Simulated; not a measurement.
# GaN (honeycomb monolayer type, one sheet): from bands to localised orbitals, part 3 of 4

Where do the localised orbitals of GaN (honeycomb monolayer type, one sheet) sit, how far are they spread, and how do the settings change that? The runs, in order: PBE, anion s p, 6×6×1; PBE, anion s p, 12×12×1; PBE, anion p, 6×6×1; PBE, all s p, disentangled, 6×6×1; PBE, cation s and anion p, disentangled, 6×6×1; r2SCAN, anion s p, 6×6×1; r2SCAN, anion p, 6×6×1; r2SCAN, all s p, disentangled, 6×6×1; PBE with spin-orbit coupling, anion s p, 6×6×1; PBE with spin-orbit coupling, cation s and anion p, disentangled, 6×6×1; PBE with spin-orbit coupling, anion p, 6×6×1 (level, trial orbitals, Wannier mesh).

Plane waves, PAW; one sheet in a cell with vacuum, so ε is a mean over the cell's height. The steps go on from the part before.

**7. r2SCAN, anion s p, 6×6×1**

input.yaml

```yaml
crystal:
  lattice:
    - [3.1806424344, 0.0, 0.0]
    - [-1.5903212172, 2.7545171485, 0.0]
    - [0.0, 0.0, 24.6]
  atoms:
    - { symbol: Ga, position: [0.3333333333, 0.6666666667, 0.3333333333] }
    - { symbol: "N", position: [0.6666666667, 0.3333333333, 0.3333333333] }
  periodic: [true, true, false]
kpoints:
  mp_grid: { grid: [9, 9, 1] }
  band_path:
    path:
      - [0, 0, 0]
      - [0.5, 0, 0]
      - [0.3333333333333, 0.3333333333333, 0]
      - [0, 0, 0]
    npoints: 10
hamiltonian:
  xc: r2scan
scf:
  occupations: { method: fixed }
  n_extra_bands: 6
output:
  forces: false
  stress: false
  eigenvalues: true
  wannier:
    kmesh: [6, 6, 1]
    projections: [{ species: "N", l: s, shell: 2 }, { species: "N", l: p, shell: 2 }]
    minimise: true
    write_hr: true
    conv_tol: 1.0e-08
    max_iter: 3000
```

The run is started by

```sh
$ dft run input.yaml --threads 4 --pin off --max-ram 5529MiB --backend cpu --events-out ev --progress --plain --runs-dir out
```

Output, cut to the lines that bear on the results:

```text
Warning: RAYON_NUM_THREADS=4 ignored (pool sized by the plan → 4); use --threads N
scf.n_extra_bands = 6 over 9 filled bands (N_el = 18.0): the run solves 15 bands
[...]
Pseudopotentials: kind: paw
Pseudopotential: Ga, paw, valence charge 13, recommended cutoff 500 eV (meta_gga), Ga.paw
Pseudopotential: N, paw, valence charge 5, recommended cutoff 500 eV (meta_gga), N.paw
Functional definition: r2SCAN
[...]
Crystal: 2 atoms, lattice volume = 215.524 Å³
[...]
Fermi energy:    -5.524589 eV
[...]
--- Band table (eV; the first three rows and the last of 12) ---
  k-point 0: bands = ["-21.6106", "-19.2318", "-19.2318", "-18.9317", "-18.9317", "-18.3291", "-8.2450", "-5.6981", "-5.6981", "-2.7704", "-0.2281 (-0.2367°)", "0.1184", "0.6518", "0.9065", "1.9175"]
[...]
  ° read free of the cell's end (the report's vacuum.weakly_bound_levels)
Wannier search: line search 1 of at most 3000: gauge-dependent spread (as the search counts it) 0.5294420 Å², largest recent change 1.3e-1 Å² and fall left 2.5e-4 Å² against conv_tol 1.0e-8 Å², 0 stops escaped
```

Run time: 5.2 s. Hardware: 4 threads of Arm Neoverse V2, shared host; peak memory 0.73 GiB.

wannier.win names the bands that the functions span: 1, 7-9 (counted from 1; 9 are filled).

The head of wannier.spreads.toml:

```toml
omega_i_ang2 = 5.6955181217475825
omega_d_ang2 = 0.01049850896987024
omega_od_ang2 = 0.2356416418998478
omega_total_ang2 = 5.941658272617301
least_projectability = 0.4612708703321011
b_vectors_match_mmn = true
n_iter = 26
converged = true
rejected_fitted_steps = 2
```

The functions (centres in Å, on-site energies from the top of the filled bands):

| n | x | y | z | spread (Å²) | on-site (eV) | nearest atoms | distance (Å) |
| --- | --- | --- | --- | --- | --- | --- | --- |
| 1 | 1.334 | 1.066 | 8.104 | 1.488 | -6.102 | N2 | 0.31 |
| 2 | 1.590 | 0.918 | 8.489 | 1.479 | -4.920 | N2 | 0.29 |
| 3 | 1.847 | 1.066 | 8.104 | 1.488 | -6.102 | N2 | 0.31 |
| 4 | 1.590 | 0.622 | 8.104 | 1.488 | -6.102 | N2 | 0.31 |

Along the path each interpolated band stays within 0.00, 0.04, 0.05, 0.01 eV of the nearest computed level, from the lowest band up.

**8. r2SCAN, anion p, 6×6×1**

input.yaml: that of step 7 with these lines changed.

```diff
@@ -29,3 +29,3 @@
     kmesh: [6, 6, 1]
-    projections: [{ species: "N", l: s, shell: 2 }, { species: "N", l: p, shell: 2 }]
+    projections: [{ species: "N", l: p, shell: 2 }]
     minimise: true
@@ -34 +34,5 @@
     max_iter: 3000
+  write_density: true
+  write_potential: true
+  elf: true
+  volumetric_format: npy
```

The run is started by

```sh
$ dft run input.yaml --threads 4 --pin off --max-ram 5529MiB --backend cpu --events-out ev --progress --plain --runs-dir out
```

Output, cut to the lines that bear on the results:

```text
Warning: RAYON_NUM_THREADS=4 ignored (pool sized by the plan → 4); use --threads N
scf.n_extra_bands = 6 over 9 filled bands (N_el = 18.0): the run solves 15 bands
[...]
Pseudopotentials: kind: paw
Pseudopotential: Ga, paw, valence charge 13, recommended cutoff 500 eV (meta_gga), Ga.paw
Pseudopotential: N, paw, valence charge 5, recommended cutoff 500 eV (meta_gga), N.paw
Functional definition: r2SCAN
[...]
Crystal: 2 atoms, lattice volume = 215.524 Å³
Basis set: ecut = 500 eV, 5483 PW (Γ), exchange–correlation on 96×96×720 points (64 copies of the dense FFT grid, shifted against one another)
[...]
WARN: The output density's exchange-correlation potential varies sharply where the density is thin. Do not read a vacuum level from v_tot or v_xc, or from such a field of the output density. On a cell that repeats whose density bears no net charge and no dipole along the vacuum's axis use [...]
SCF converged after 7 iterations
Free energy (F): -4175.474116 eV
[...]
E sigma→0 (E₀):  -4175.474116 eV
Fermi energy:    -5.524589 eV
[...]
--- Band table (eV; the first three rows and the last of 12) ---
  k-point 0: bands = ["-21.6106", "-19.2318", "-19.2318", "-18.9317", "-18.9317", "-18.3291", "-8.2450", "-5.6981", "-5.6981", "-2.7704", "-0.2281 (-0.2367°)", "0.1184", "0.6518", "0.9065", "1.9175"]
[...]
  ° read free of the cell's end (the report's vacuum.weakly_bound_levels)
Wannier search: line search 1 of at most 3000: gauge-dependent spread (as the search counts it) 0.0771628 Å², largest recent change 6.5e-3 Å² and fall left 1.4e-6 Å² against conv_tol 1.0e-8 Å², 0 stops escaped
```

Run time: 5.8 s. Hardware: 4 threads of Arm Neoverse V2, shared host; peak memory 0.75 GiB.

wannier.win names the bands that the functions span: 7-9 (counted from 1; 9 are filled).

The head of wannier.spreads.toml:

```toml
omega_i_ang2 = 4.534747127806369
omega_d_ang2 = 0.008579016847651676
omega_od_ang2 = 0.06857705664919828
omega_total_ang2 = 4.611903201303219
least_projectability = 0.766532010995107
b_vectors_match_mmn = true
n_iter = 7
converged = true
rejected_fitted_steps = 0
```

The functions (centres in Å, on-site energies from the top of the filled bands):

| n | x | y | z | spread (Å²) | on-site (eV) | nearest atoms | distance (Å) |
| --- | --- | --- | --- | --- | --- | --- | --- |
| 1 | 1.590 | 0.918 | 8.200 | 1.521 | -1.052 | N2 | 0.00 |
| 2 | 1.590 | 1.047 | 8.200 | 1.545 | -3.332 | N2 | 0.13 |
| 3 | 1.590 | 0.787 | 8.200 | 1.546 | -3.330 | N2 | 0.13 |

Along the path each interpolated band stays within 0.04, 0.05, 0.01 eV of the nearest computed level, from the lowest band up.

**9. r2SCAN, all s p, disentangled, 6×6×1**

input.yaml: that of step 8 with these lines changed.

```diff
@@ -22,3 +22,3 @@
   occupations: { method: fixed }
-  n_extra_bands: 6
+  n_extra_bands: 8
 output:
@@ -29,3 +29,7 @@
     kmesh: [6, 6, 1]
-    projections: [{ species: "N", l: p, shell: 2 }]
+    projections:
+      - { species: "N", l: s, shell: 2 }
+      - { species: "N", l: p, shell: 2 }
+      - { species: Ga, l: s, shell: 4 }
+      - { species: Ga, l: p, shell: 4 }
     minimise: true
@@ -34,5 +38,2 @@
     max_iter: 3000
-  write_density: true
-  write_potential: true
-  elf: true
-  volumetric_format: npy
+    disentanglement: { window: [-31.52, 13.23], frozen_window: [-13.52, -1.27] }
```

The run is started by

```sh
$ dft run input.yaml --threads 4 --pin off --max-ram 5529MiB --backend cpu --events-out ev --progress --plain --runs-dir out
```

Output:

```text
Warning: RAYON_NUM_THREADS=4 ignored (pool sized by the plan → 4); use --threads N
scf.n_extra_bands = 8 over 9 filled bands (N_el = 18.0): the run solves 17 bands
Engine: dft, aarch64-unknown-linux-gnu
Pseudopotentials: kind: paw
Pseudopotential: Ga, paw, valence charge 13, recommended cutoff 500 eV (meta_gga), Ga.paw
Pseudopotential: N, paw, valence charge 5, recommended cutoff 500 eV (meta_gga), N.paw
Functional definition: r2SCAN
  parameter k0 = 0.174
  parameter k1 = 0.065
  parameter a1 = 4.9479
  exchange = r2scan_x(k0 = k0, k1 = k1, a1 = a1)
  correlation = r2scan_c
Crystal: 2 atoms, lattice volume = 215.524 Å³
Basis set: ecut = 500 eV, 5483 PW (Γ), exchange–correlation on 96×96×720 points (64 copies of the dense FFT grid, shifted against one another)
Bands: 17, of which v1, the nominal top of the filled ones, is band 9 counted from 1 (8 counted from 0)
Symmetry: 12 space group operations
Space group: P-6m2 (ITA 187), of the structure as read, at distance tolerance 6.0e-5 Å
k-points: 12 of 81 (time reversal used)
Non-local potential: Ga, projectors of the file, l = 0: 2, l = 1: 2, l = 2: 3, l = 3: 1
Non-local potential: N, projectors of the file, l = 0: 2, l = 1: 2, l = 2: 1
PAW form: soft (Blöchl's): semilocal exchange-correlation on the pseudo side does not see the compensation charge
PAW frozen core: Ga, regenerated for the run's functional (the file was generated under x = pbe(κ = 0.804, μ = 0.2195149727645171), c = pbe(β = 0.06672455060314922))
PAW frozen core: N, regenerated for the run's functional (the file was generated under x = pbe(κ = 0.804, μ = 0.2195149727645171), c = pbe(β = 0.06672455060314922))
PAW one-centre angular grid: Ga, 590 points (default); XC on 160 Gauss nodes
PAW one-centre angular grid: N, 302 points (default); XC on 160 Gauss nodes
Initial density: superposition of atomic densities (neutral atoms: chi_scale 0, normalization atom), corrected by the library's trained network
Initial wavefunctions: pseudopotential atomic-orbital guess
Functional: x = r2scan, c = r2scan; τ floored in thin density (d = 2e-4 eV/Å³)
SCF iter   1: F=—  HF=-4175.453756 eV  |F-HF|=—  |Δ(HF+E_count)|=         —  Δρ=4.48e-3  dr2=1.65e-2  dr2_τ=9.48e-2  ethr=1.77e-3  ⟨swp⟩=5.4  Hψ=1025  notcnv=0  defer=71
preconditioner: auto → none  [insulator: Δε(μ)=2.717 eV  Ē_g=18.304 eV  n_scr=14 (ndim 8)  ℏωp=10.7 eV  f_vac=0.825  ε∞_Penn≈1.3]
SCF iter   2: F=—  HF=-4175.473493 eV  |F-HF|=—  |Δ(HF+E_count)|=   1.97e-2  Δρ=1.57e-3  dr2=3.12e-3  dr2_τ=2.09e-4  ethr=9.19e-5  ⟨swp⟩=3.2  Hψ=475  notcnv=0  defer=72
SCF iter   3: F=—  HF=-4175.473624 eV  |F-HF|=—  |Δ(HF+E_count)|=   1.31e-4  Δρ=1.16e-3  dr2=9.41e-4  dr2_τ=6.60e-5  ethr=1.73e-5  ⟨swp⟩=3.5  Hψ=418  notcnv=0  defer=72
SCF iter   4: F=—  HF=-4175.474063 eV  |F-HF|=—  |Δ(HF+E_count)|=   4.38e-4  Δρ=5.96e-4  dr2=5.48e-4  dr2_τ=5.35e-5  ethr=5.23e-6  ⟨swp⟩=3.0  Hψ=284  notcnv=0  defer=72
SCF iter   5: F=—  HF=-4175.474096 eV  |F-HF|=—  |Δ(HF+E_count)|=   3.32e-5  Δρ=1.05e-4  dr2=1.40e-5  dr2_τ=1.87e-7  ethr=3.04e-6  ⟨swp⟩=3.2  Hψ=298  notcnv=0  defer=72
SCF iter   6: F=—  HF=-4175.474115 eV  |F-HF|=—  |Δ(HF+E_count)|=   1.90e-5  Δρ=1.93e-5  dr2=4.79e-7  dr2_τ=1.70e-8  ethr=7.77e-8  ⟨swp⟩=2.6  Hψ=366  notcnv=0  defer=71
SCF iter   7: F=—  HF=-4175.474116 eV  |F-HF|=—  |Δ(HF+E_count)|=   8.42e-7  Δρ=6.48e-6  dr2=4.48e-8  dr2_τ=2.03e-9  ethr=5.56e-10  ⟨swp⟩=14.8  Hψ=1539  notcnv=0
SCF iter   8: F=-4175.474116 eV  HF=-4175.474116 eV  |F-HF|=3.05e-8  |Δ(HF+E_count)|=   5.93e-8  Δρ=2.25e-6  dr2=5.40e-9  dr2_τ=1.27e-10  ethr=2.49e-10  ⟨swp⟩=5.0  Hψ=709  notcnv=0
SCF 1 converged in 8 iterations: F = -4175.474116 eV  dr2 = 5.40e-9
NSCF: frozen V_eff on 31 k-points
NSCF: frozen V_eff on 10 k-points
the Wannier pass solved 10 of the 36 points of its mesh, and has the states at the others by symmetry: states obtained by the crystal's operations at points that were solved too leave a residual of 3.93e-13 eV (read by the count's bands and the next), within 8.33e-6 eV
NSCF: frozen V_eff on 10 k-points
the Wannier pass solved 10 of the 36 points of its mesh, and has the states at the others by symmetry: states obtained by the crystal's operations at points that were solved too leave a residual of 4.00e-13 eV (read by the count's bands and the next), within 8.33e-6 eV
NSCF: frozen V_eff on 10 k-points
the Wannier pass solved 10 of the 36 points of its mesh, and has the states at the others by symmetry: states obtained by the crystal's operations at points that were solved too leave a residual of 4.06e-13 eV (read by the count's bands and the next), within 8.33e-6 eV
NSCF: frozen V_eff on 10 k-points
the Wannier pass solved 10 of the 36 points of its mesh, and has the states at the others by symmetry: states obtained by the crystal's operations at points that were solved too leave a residual of 5.22e-13 eV (read by the count's bands and the next), within 8.33e-6 eV
SCF converged after 8 iterations
Free energy (F): -4175.474116 eV
Harris-Foulkes:  -4175.474116 eV  (|F-HF|=3.05e-8)
Internal energy: -4175.474116 eV  (E = F + TS)
E sigma→0 (E₀):  -4175.474116 eV
Fermi energy:    -5.524618 eV
--- Per-component energies (eV) ---
  E_band       = -278.079528
  E_kinetic    = 245.181225
  E_local      = -20831.841329  (includes V_loc(G=0)·N_el)
  E_nonlocal   = 474.823136
  E_hartree    = 10208.267845
  E_xc         = -120.768054
  E_vxc        = -142.728680  (∫ρ·V_xc dr)
  E_paw        = -2135.036989  (= ΣΔE_a)
  E_vpaw       = -448.306762  (= ΣTr[D̂ρ^β])
  E_aug_tail   = -0.000019  (compensation charges beyond the density's cutoff)
  E_vtau       = 8.262217  (kinetic-family band-sum trace: ∫τ·v_τ [+ j·A + Jᵃ·Aᵃ] dr)
  E_ewald      = 7984.582705
  E_core_change = -0.682634  (= ΣΔE_core)
  E_smearing   = -0.000000  (= −TS)
  E_closure    = 0.000000  (closes the sum)
  Σ components = -4175.474116   (vs F -4175.474116, Δ=0.00e0)
--- Band table (eV; the first three rows and the last of 12) ---
  k-point 0: bands = ["-21.6106", "-19.2317", "-19.2317", "-18.9317", "-18.9317", "-18.3290", "-8.2450", "-5.6981", "-5.6981", "-2.7704", "-0.2275 (-0.2361°)", "0.1196", "0.6523", "0.9063", "1.9183", "2.2918", "3.5585"]
  k-point 1: bands = ["-21.5104", "-19.2338", "-19.1930", "-18.9487", "-18.9341", "-18.2673", "-8.0387", "-6.7068", "-5.9606", "-2.0799", "-0.0457 (-0.0513°)", "0.4129", "0.8578", "1.2010", "2.0756", "2.5725", "3.6695"]
  k-point 2: bands = ["-21.2666", "-19.2194", "-19.0922", "-18.9910", "-18.9401", "-18.0668", "-8.5427", "-7.4611", "-6.5695", "-1.0098 (-1.0098°)", "0.3558 (0.3550°)", "1.1895", "1.4478", "1.9707", "2.5075", "3.2732", "4.0333"]
  k-point 11: bands = ["-20.7802", "-19.1690", "-19.0525", "-18.9890", "-18.8803", "-16.8550", "-11.1095", "-9.9173", "-5.5246", "0.1518", "2.7479", "3.9425", "4.6104 (4.6104°)", "5.5116 (5.5115°)", "6.3640 (6.3557°)", "6.6550", "6.7685"]
  ° read free of the cell's end (the report's vacuum.weakly_bound_levels)
Wannier search: line search 1 of at most 3000: gauge-dependent spread (as the search counts it) 4.6319174 Å², largest recent change 1.6e0 Å² and fall left 1.4e-2 Å² against conv_tol 1.0e-8 Å², 0 stops escaped
```

Wall time 18 s (4 threads of Arm Neoverse V2, shared host); peak memory 0.85 GiB.

The windows are typed on the program's own energy scale, on which the last band filled by count tops at -5.52 eV.

The head of wannier.spreads.toml:

```toml
omega_i_ang2 = 8.69443387700693
omega_d_ang2 = 0.025642697507512472
omega_od_ang2 = 1.952953098512018
omega_total_ang2 = 10.673029673026459
least_projectability = 0.6325334477731951
b_vectors_match_mmn = true
n_iter = 38
converged = true
rejected_fitted_steps = 0
dis_converged = true
dis_n_iter = 230
dis_n_moved = 0
dis_level_miss = 0.019092596841926403
```

The functions (centres in Å, on-site energies from the top of the filled bands):

| n | x | y | z | spread (Å²) | on-site (eV) | nearest atoms | distance (Å) |
| --- | --- | --- | --- | --- | --- | --- | --- |
| 1 | 1.938 | 1.119 | 8.108 | 0.781 | -3.019 | N2 | 0.41 |
| 2 | 1.590 | 0.918 | 8.487 | 0.833 | -1.799 | N2 | 0.29 |
| 3 | 1.242 | 1.119 | 8.108 | 0.781 | -3.019 | N2 | 0.41 |
| 4 | 1.590 | 0.516 | 8.108 | 0.781 | -3.019 | N2 | 0.41 |
| 5 | -0.629 | 2.199 | 7.885 | 1.999 | 7.483 | Ga1 | 0.79 |
| 6 | 0.000 | 1.836 | 9.133 | 1.500 | 4.074 | Ga1 | 0.93 |
| 7 | 0.629 | 2.199 | 7.885 | 1.999 | 7.483 | Ga1 | 0.79 |
| 8 | 0.000 | 1.110 | 7.885 | 1.999 | 7.483 | Ga1 | 0.79 |

Along the path each interpolated band stays within 1.06, 0.01, 0.02, 0.01, 0.40, 0.68, 2.86, 5.75 eV of the nearest computed level, from the lowest band up; bands outside the frozen window needn't match, and between the mesh's points a coarse mesh lets the others stray too.

Misses of an eV or more mean that the model does not follow those bands.

**10. PBE with spin-orbit coupling, anion s p, 6×6×1**

input.yaml: that of step 9 with these lines changed.

```diff
@@ -19,6 +19,9 @@
 hamiltonian:
-  xc: r2scan
+  xc: pbe
 scf:
   occupations: { method: fixed }
-  n_extra_bands: 8
+  n_extra_bands: 6
+magnetization:
+  noncollinear: true
+  spin_orbit: true
 output:
@@ -29,7 +32,3 @@
     kmesh: [6, 6, 1]
-    projections:
-      - { species: "N", l: s, shell: 2 }
-      - { species: "N", l: p, shell: 2 }
-      - { species: Ga, l: s, shell: 4 }
-      - { species: Ga, l: p, shell: 4 }
+    projections: [{ species: "N", l: s, shell: 2 }, { species: "N", l: p, shell: 2 }]
     minimise: true
@@ -38,2 +37,5 @@
     max_iter: 3000
-    disentanglement: { window: [-31.52, 13.23], frozen_window: [-13.52, -1.27] }
+  write_density: true
+  write_potential: true
+  elf: true
+  volumetric_format: npy
```

The run is started by

```sh
$ dft run input.yaml --threads 4 --pin off --max-ram 5529MiB --backend cpu --events-out ev --progress --plain --runs-dir out
```

Output, cut to the lines that bear on the results:

```text
Warning: RAYON_NUM_THREADS=4 ignored (pool sized by the plan → 4); use --threads N
scf.n_extra_bands = 6 over 18 filled bands (N_el = 18.0): the run solves 24 bands
[...]
Pseudopotentials: kind: paw_fr
Pseudopotential: Ga, paw_fr, valence charge 13, recommended cutoff 420 eV (normal), Ga.paw#standard-fr
Pseudopotential: N, paw_fr, valence charge 5, recommended cutoff 420 eV (normal), N.paw#standard-fr
Functional definition: PBE
[...]
WARN: The output density's exchange-correlation potential varies sharply where the density is thin. Do not read a vacuum level from v_tot or v_xc, or from such a field of the output density. On a cell that repeats whose density bears no net charge and no dipole along the vacuum's axis use [...]
SCF converged after 8 iterations
Magnetization: |M| = 0.0000 μB,  M = (+0.0000, +0.0000, +0.0000) μB
Absolute magnetization: 0.0000 μB (∫|m|)
  site 0: m = (+0.0000, +0.0000, +0.0000) μB, |m| = 0.0000 μB  (R = 0.76 Å)
  site 1: m = (+0.0000, +0.0000, +0.0000) μB, |m| = 0.0000 μB  (R = 0.76 Å)
Free energy (F): -4167.276255 eV
[...]
E sigma→0 (E₀):  -4167.276255 eV
Fermi energy:    -5.279435 eV
[...]
--- Band table (eV; the first three rows and the last of 12) ---
[... band rows left out ...]
[...]
Wannier search: line search 1 of at most 3000: gauge-dependent spread (as the search counts it) 0.9161217 Å², largest recent change 3.1e-1 Å² and fall left 4.4e-4 Å² against conv_tol 1.0e-8 Å², 0 stops escaped
```

Run time: 12 s. Hardware: 4 threads of Arm Neoverse V2, shared host; peak memory 0.85 GiB.

wannier.win names the bands that the functions span: 1-2, 13-18 (counted from 1; 18 are filled).

The head of wannier.spreads.toml:

```toml
omega_i_ang2 = 12.168393857706604
omega_d_ang2 = 0.026824764743440206
omega_od_ang2 = 0.43151156375872907
omega_total_ang2 = 12.626730186208773
least_projectability = 0.3690848359020411
b_vectors_match_mmn = true
n_iter = 29
converged = true
rejected_fitted_steps = 1
```

The functions (centres in Å, on-site energies from the top of the filled bands):

| n | x | y | z | spread (Å²) | on-site (eV) | nearest atoms | distance (Å) |
| --- | --- | --- | --- | --- | --- | --- | --- |
| 1 | 1.590 | 0.644 | 8.111 | 1.582 | -5.917 | N2 | 0.29 |
| 2 | 1.590 | 0.644 | 8.111 | 1.582 | -5.917 | N2 | 0.29 |
| 3 | 1.590 | 0.918 | 8.469 | 1.567 | -4.796 | N2 | 0.27 |
| 4 | 1.590 | 0.918 | 8.469 | 1.567 | -4.796 | N2 | 0.27 |
| 5 | 1.352 | 1.055 | 8.111 | 1.582 | -5.917 | N2 | 0.29 |
| 6 | 1.352 | 1.055 | 8.111 | 1.582 | -5.917 | N2 | 0.29 |
| 7 | 1.828 | 1.055 | 8.111 | 1.582 | -5.917 | N2 | 0.29 |
| 8 | 1.828 | 1.055 | 8.111 | 1.582 | -5.917 | N2 | 0.29 |

Along the path each interpolated band stays within 0.00, 0.00, 0.04, 0.04, 0.06, 0.06, 0.01, 0.00 eV of the nearest computed level, from the lowest band up.

(Continued in part 4 of 4.)
